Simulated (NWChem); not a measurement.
System: tert-butanol (C4H10O); SMILES OC(C)(C)C

```xyz
15

C      0.4119     0.7456    -1.2577
C     -0.0183    -0.0090     0.0000
C      0.4119     0.7456     1.2577
C      0.5471    -1.4225     0.0000
O     -1.4289    -0.1711     0.0000
H      1.5068     0.8401    -1.3228
H      0.0511     0.2205    -2.1547
H     -0.0110     1.7643    -1.2649
H      0.0511     0.2205     2.1547
H      1.5068     0.8401     1.3228
H     -0.0110     1.7643     1.2649
H      1.6469    -1.4114     0.0000
H      0.1991    -1.9677    -0.8898
H      0.1991    -1.9677     0.8898
H     -1.8236     0.7079     0.0000
```
Atoms are numbered in this order, from 1.

Computed with NWChem. Pople sets run with spherical d functions. Coordinates come from a PBE0/def2-SVP optimisation. Total energies compare along this basis series because the functional is fixed.

```json
[
 {"level": "PBE/STO-3G", "basis functions": "35", "energy (Ha)": "-230.4128", "highest occupied level (eV)": "-1.71", "orbital gap (eV)": "8.85", "dipole (D)": "1.21"},
 {"level": "PBE/3-21G", "basis functions": "65", "energy (Ha)": "-232.0806", "highest occupied level (eV)": "-5.11", "orbital gap (eV)": "6.83", "dipole (D)": "1.45"},
 {"level": "PBE/6-31G*", "basis functions": "90", "energy (Ha)": "-233.3482", "highest occupied level (eV)": "-5.59", "orbital gap (eV)": "6.79", "dipole (D)": "1.38"},
 {"level": "PBE/6-31+G*", "basis functions": "110", "energy (Ha)": "-233.3629", "highest occupied level (eV)": "-6.10", "orbital gap (eV)": "5.68", "dipole (D)": "1.64"},
 {"level": "PBE/6-311G**", "basis functions": "150", "energy (Ha)": "-233.4273", "highest occupied level (eV)": "[?]", "orbital gap (eV)": "[?]", "dipole (D)": "1.39"},
 {"level": "PBE/6-311++G**", "basis functions": "180", "energy (Ha)": "-233.4338", "highest occupied level (eV)": "-6.18", "orbital gap (eV)": "5.45", "dipole (D)": "1.60"}
]
```

Some entries are withheld; supply them.


- PBE/6-311G**, highest occupied level (eV): -5.93
- PBE/6-311G**, orbital gap (eV): 6.15
